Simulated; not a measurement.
# SnGe2O3: one candidate of a structure search

Aim: relax a trial structure of SnGe2O3 and see where it ends.

Program: an electronic-structure code. Level of theory: DFT PBE, scalar-relativistic, plane waves, PAW. These are calculated values, not measurements.

**1. Starting point**

It takes space group P4/nmm (No. 129, tetragonal). Conventional cell: a = 3.661 Å, b = 3.661 Å, c = 13.998 Å, α = 90.00°, β = 90.00°, γ = 90.00°. Sn (site symmetry 4mm) has 4 O at 2.14 Å as nearest neighbours. Around Ge (site symmetry 4mm) lie 4 O at 2.14 Å. Around O (site symmetry 2mm) lie 2 Sn at 2.14 Å and 2 Ge at 2.14 Å. O (site symmetry -4m2) is surrounded by 4 Ge at 2.14 Å.

Structure file:

```cif
data_structure
_symmetry_space_group_name_H-M 'P4/nmm:1'
_symmetry_Int_Tables_number 129
_cell_length_a 3.6614
_cell_length_b 3.6614
_cell_length_c 13.9980
_cell_angle_alpha 90.000
_cell_angle_beta 90.000
_cell_angle_gamma 90.000
_cell_volume 187.66
loop_
_atom_site_label
_atom_site_type_symbol
_atom_site_symmetry_multiplicity
_atom_site_Wyckoff_symbol
_atom_site_fract_x
_atom_site_fract_y
_atom_site_fract_z
_atom_site_occupancy
Sn1 Sn 2 c 0.50000 0.00000 0.24563 1
Ge1 Ge 2 c 0.50000 0.00000 0.91230 1
Ge2 Ge 2 c 0.50000 0.00000 0.57897 1
O1 O 4 f 0.00000 0.00000 0.83333 1
O2 O 2 b 0.00000 0.00000 0.50000 1
```

The start is an ordering of an alloy on its end members' structure types: elements ordered on the sites of the SnO type, Ge/Sn on Sn (P4/nmm, No. 129).

**2. A first look at the guess**

Contents of input.yaml:

```yaml
crystal:
  lattice:
    - [3.66143198, 0.0, 0.0]
    - [0.0, 3.66143198, 0.0]
    - [0.0, 0.0, 13.99799355]
  atoms:
    - { symbol: Sn, position: [0.5, 0.0, 0.24563333] }
    - { symbol: Sn, position: [0.0, 0.5, 0.75436667] }
    - { symbol: Ge, position: [0.5, 0.0, 0.9123] }
    - { symbol: Ge, position: [0.5, 0.0, 0.57896667] }
    - { symbol: Ge, position: [0.0, 0.5, 0.0877] }
    - { symbol: Ge, position: [0.0, 0.5, 0.42103333] }
    - { symbol: O, position: [0.0, 0.0, 0.83333333] }
    - { symbol: O, position: [0.0, 0.0, 0.16666667] }
    - { symbol: O, position: [0.0, 0.0, 0.5] }
    - { symbol: O, position: [0.5, 0.5, 0.83333333] }
    - { symbol: O, position: [0.5, 0.5, 0.16666667] }
    - { symbol: O, position: [0.5, 0.5, 0.5] }
basis:
  ecutwfc: 420
kpoints:
  mp_grid: { grid: [6, 6, 2] }
hamiltonian:
  xc: pbe
scf:
  occupations: { method: gaussian, width: 0.1 }
  lower_state_search: "off"
output:
  forces: true
  stress: true
  eigenvalues: true
```

On the command line:

```bash
> dft run input.yaml --threads 1 --pin off --max-ram 2560MiB --backend cpu --events-out ev --progress --plain --runs-dir out
```

Output, cut to the lines that bear on the results:

```text
Warning: RAYON_NUM_THREADS=1 ignored (pool sized by the plan → 1); use --threads N
[...]
Pseudopotentials: kind: paw
Pseudopotential: Sn, paw, valence charge 14, recommended cutoff 420 eV (normal), Sn.paw
Pseudopotential: Ge, paw, valence charge 14, recommended cutoff 420 eV (normal), Ge.paw
Pseudopotential: O, paw, valence charge 6, recommended cutoff 420 eV (normal), O.paw
Functional definition: PBE
[...]
Crystal: 12 atoms, lattice volume = 187.658 Å³
Basis set: ecut = 420 eV, 3663 PW (Γ), exchange–correlation on 50×50×192 points (8 copies of the dense FFT grid, shifted against one another)
Bands: 72, of which v1, the nominal top of the filled ones, is band 60 counted from 1 (59 counted from 0)
[...]
Entropy (-TS):   -0.000103 eV (-0.009 meV/atom)
Fermi energy:    9.248965 eV
[...]
--- Forces (eV/Å), atoms counted from 1 ---
  atom   1  Sn     0.00000000     0.00000000     2.11435821
  atom   2  Sn     0.00000000     0.00000000    -2.11435821
  atom   3  Ge     0.00000000     0.00000000    -0.88079169
  atom   4  Ge     0.00000000     0.00000000    -1.45751996
  atom   5  Ge     0.00000000     0.00000000     0.88079169
  atom   6  Ge     0.00000000     0.00000000     1.45751996
  atom   7  O      0.00000000     0.00000000     1.53847364
  atom   8  O      0.00000000     0.00000000    -1.53847364
[...]
--- Stress (GPa, compression-positive) ---
        3.572859       0.000000       0.000000
        0.000000       3.572859       0.000000
        0.000000       0.000000       0.504773
  P = ⅓ Tr σ = 2.5502 GPa (25.502 kbar)
--- Band table (eV; the first three rows and the last of 20) ---
[...]
```

Wall time 16 s (1 thread of Intel Xeon Platinum 8259CL at 2.50GHz (Skylake/Cascade Lake), shared host); peak memory 0.59 GiB.

The probe gives pressure 2.6 GPa, largest force 2.11 eV/Å, gap on this mesh 0.41 eV. A cheap, loose relaxation comes first.

[end of part 1 of 4]
